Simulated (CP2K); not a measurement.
# GeH4O2 (SMILES [OH][GeH2][OH]): PM6

Aim: the vertical singlet–triplet gap of GeH4O2 at PM6, from 2 runs. 

The results are computed with CP2K 2026.2.

10 further runs of the same task are left out: 3 that didn't finish, 7 set aside as unsound or not needed.

## 1. The system as given

GeH4O2 has 7 atoms, charge 0, and is taken as a singlet. As SMILES, `[OH][GeH2][OH]`. The coordinates come from a PBE0-D4/def2-TZVP relaxation. This is one conformer, not always the lowest.

Bond lengths: O1–Ge2 1.776 Å, Ge2–O3 1.773 Å, O1–H4 0.959 Å, Ge2–H5 1.543 Å, Ge2–H6 1.525 Å, O3–H7 0.959 Å. Angles: O1–Ge2–O3 110.8°, O1–Ge2–H5 108.6°, O1–Ge2–H6 106.6°, O3–Ge2–H5 109.7°, O3–Ge2–H6 104.9°, Ge2–O1–H4 113.3°, Ge2–O3–H7 113.6°, H5–Ge2–H6 116.1°.

## 2. The energy at PM6

Input file calc.inp:

```
&FORCE_EVAL
    METHOD Quickstep
    &DFT
        CHARGE 0
        MULTIPLICITY 1
        &QS
            METHOD PM6
            EPS_DEFAULT 1.0E-10
            &SE
                &COULOMB
                    CUTOFF [angstrom] 50
                    RC_RANGE [angstrom] 0
                &END COULOMB
                &EXCHANGE
                    CUTOFF [angstrom] 50
                    RC_RANGE [angstrom] 0
                &END EXCHANGE
            &END SE
        &END QS
        &POISSON
            PERIODIC NONE
            POISSON_SOLVER ANALYTIC
        &END POISSON
        &SCF
            SCF_GUESS ATOMIC
            EPS_SCF 1.0E-06
            MAX_SCF 80
            ADDED_MOS 4
            &DIAGONALIZATION
                ALGORITHM STANDARD
            &END DIAGONALIZATION
            &MIXING
                METHOD DIRECT_P_MIXING
                ALPHA 0.4
            &END MIXING
        &END SCF
        &PRINT
            &MOMENTS
                PERIODIC F
                REFERENCE COM
                MAX_MOMENT 1
            &END MOMENTS
            &MO ON
                ENERGIES T
                OCCUPATION_NUMBERS T
                NDIGITS 6
                &EACH
                    QS_SCF 0
                &END EACH
                ADD_LAST NUMERIC
            &END MO
            &HIRSHFELD OFF
            &END HIRSHFELD
        &END PRINT
    &END DFT
    &SUBSYS
        &CELL
            ABC [angstrom] 13.3 12.6 12.9
            PERIODIC NONE
        &END CELL
        &COORD
            UNIT bohr
            O     -2.8181486    -0.7861261    -0.3286234
            Ge     0.0444086     0.7124267     0.5769334
            O      2.5462170    -1.5097022     0.7570243
            H     -3.0895132    -0.7912283    -2.1204617
            H      0.6867265     2.7599450    -1.3966966
            H     -0.3259778     1.6310226     3.2830212
            H      3.0719388    -2.1452171    -0.8575577
        &END COORD
        &TOPOLOGY
            &CENTER_COORDINATES
            &END CENTER_COORDINATES
        &END TOPOLOGY
    &END SUBSYS
&END FORCE_EVAL

&GLOBAL
    PROJECT calc
    RUN_TYPE ENERGY
    PRINT_LEVEL MEDIUM
&END GLOBAL
```

Started as:

```sh
$ OMP_NUM_THREADS=1 cp2k.psmp -i calc.inp > calc.out 2>&1
```

Log (excerpt; [...] marks lines left out):

```text
CP2K| version string:                                       CP2K version 2026.2
[...]
 GLOBAL| Method name                                                        CP2K
[...]
 GLOBAL| Run type                                                         ENERGY
[...]
                             - Atoms:                                          7
[...]
                             - Spherical basis functions:                     16
[...]
 Number of electrons:                                                         20
[...]
     1 P_Mix/Diag. 0.40E+00    0.0     0.74637376       -22.3734951024 -2.24E+01
[...]
    16 DIIS/Diag.  0.55E-07    0.0     0.00000012       -26.3834413709 -5.16E-12
  *** SCF run converged in    16 steps ***
  Core-core repulsion energy [eV]:                            892.05359168953066
  Core Hamiltonian energy [eV]:                             -1217.48402487769908
  Two-electron integral energy [eV]:                         -784.99903482307150
  Electronic energy [eV]:                                   -1609.98354228923472
  Total energy [eV]:                                         -717.92995059970417
  Atomic reference energy [eV]:                               713.99882450174891
  Heat of formation [kcal/mol]:                               -90.65392859761738
[...]
 SE_DIPOLE| Moment [Debye]         -0.53459790      -2.52709018       2.33990802
 SE_DIPOLE| Derivative [a.u.]       0.00000000       0.00000000       0.00000000
 ENERGY| Total FORCE_EVAL ( QS ) energy [hartree]            -26.383441370870468
[...]
```

Run time: 0.28 s. Hardware: 1 thread of Arm Neoverse V1, shared host.

## 3. The triplet, same level

Input file run.inp:

```
&GLOBAL
  PROJECT_NAME run
  RUN_TYPE ENERGY
  PRINT_LEVEL MEDIUM
&END GLOBAL
&FORCE_EVAL
  METHOD QUICKSTEP
  &DFT
    MULTIPLICITY 3
    UKS T
    &QS
      METHOD PM6
      EPS_DEFAULT 1.0E-10
      &SE
        &COULOMB
          CUTOFF [angstrom] 50
          RC_RANGE [angstrom] 0
        &END COULOMB
        &EXCHANGE
          CUTOFF [angstrom] 50
          RC_RANGE [angstrom] 0
        &END EXCHANGE
      &END SE
    &END QS
    &POISSON
      PERIODIC NONE
      POISSON_SOLVER ANALYTIC
    &END POISSON
    ! SCF settings
    &SCF
      SCF_GUESS ATOMIC
      EPS_SCF 1.0E-06
      MAX_SCF 40
      &OT
        MINIMIZER CG
        PRECONDITIONER FULL_SINGLE_INVERSE
      &END OT
      &OUTER_SCF
        EPS_SCF 1.0E-06
        MAX_SCF 10
      &END OUTER_SCF
    &END SCF
    &PRINT
      &MOMENTS
        PERIODIC F
        REFERENCE COM
        MAX_MOMENT 1
      &END MOMENTS
      &MO_CUBES
        NLUMO 3
        NHOMO -1
        WRITE_CUBE F
      &END MO_CUBES
      &HIRSHFELD OFF
      &END HIRSHFELD
    &END PRINT
  &END DFT
  ! structure
  &SUBSYS
    ! box in angstrom
    &CELL
      ABC 13.3 12.6 12.9
      PERIODIC NONE
    &END CELL
    &COORD
      UNIT bohr
      O     -2.8181486    -0.7861261    -0.3286234
      Ge     0.0444086     0.7124267     0.5769334
      O      2.5462170    -1.5097022     0.7570243
      H     -3.0895132    -0.7912283    -2.1204617
      H      0.6867265     2.7599450    -1.3966966
      H     -0.3259778     1.6310226     3.2830212
      H      3.0719388    -2.1452171    -0.8575577
    &END COORD
    &TOPOLOGY
      &CENTER_COORDINATES
      &END CENTER_COORDINATES
    &END TOPOLOGY
  &END SUBSYS
&END FORCE_EVAL
```

Started as:

```sh
$ OMP_NUM_THREADS=1 cp2k.psmp run.inp > run.out
```

Log (excerpt; [...] marks lines left out):

```text
CP2K| version string:                                       CP2K version 2026.2
[...]
 GLOBAL| Method name                                                        CP2K
[...]
 GLOBAL| Run type                                                         ENERGY
[...]
                             - Atoms:                                          7
[...]
                             - Spherical basis functions:                     16
[...]
 Number of electrons:                                                         11
[...]
     1 OT CG       0.80E-01    0.0     0.18905672       -23.0472075208 -2.30E+01
[...]
    34 OT CG       0.48E+00    0.0     0.00000088       -26.2265967426 -1.34E-10
  *** SCF run converged in    34 steps ***
  Core-core repulsion energy [eV]:                            892.05359168953066
  Core Hamiltonian energy [eV]:                             -1178.92587750497091
  Two-electron integral energy [eV]:                         -853.57941079755142
  Electronic energy [eV]:                                   -1605.71558290374674
  Total energy [eV]:                                         -713.66199121421596
  Atomic reference energy [eV]:                               713.99882450174891
  Heat of formation [kcal/mol]:                                 7.76756075395069
[...]
 SE_DIPOLE| Moment [Debye]          2.52451865      -0.96655830       2.89508717
 SE_DIPOLE| Derivative [a.u.]       0.00000000       0.00000000       0.00000000
 *** WARNING in qs_scf_post_se.F:140 :: Printing of MO cube files not ***
 *** implemented for Semi-Empirical method.                           ***
 ENERGY| Total FORCE_EVAL ( QS ) energy [hartree]            -26.226596742608027
[...]
```

Run time: 1.7 s. Hardware: 1 thread of Arm Neoverse V1, shared host.

## 4. Outcome

At PM6:

| quantity | value |
| --- | --- |
| singlet: total energy | -26.38344 Eh |
| singlet: dipole moment | 3.49 D |
| singlet: HOMO energy | -10.85 eV |
| singlet: LUMO energy | 0.80 eV |
| singlet: HOMO–LUMO gap | 11.65 eV |
| singlet: heat of formation | -90.7 kcal/mol |
| triplet: total energy | -26.22660 Eh |
| triplet: dipole moment | 3.96 D |
| triplet: heat of formation | 7.8 kcal/mol |
| vertical energy of the triplet above the singlet | 4.268 eV |

What this shows: At this shape the triplet lies 4.27 eV (98 kcal/mol) above the singlet.
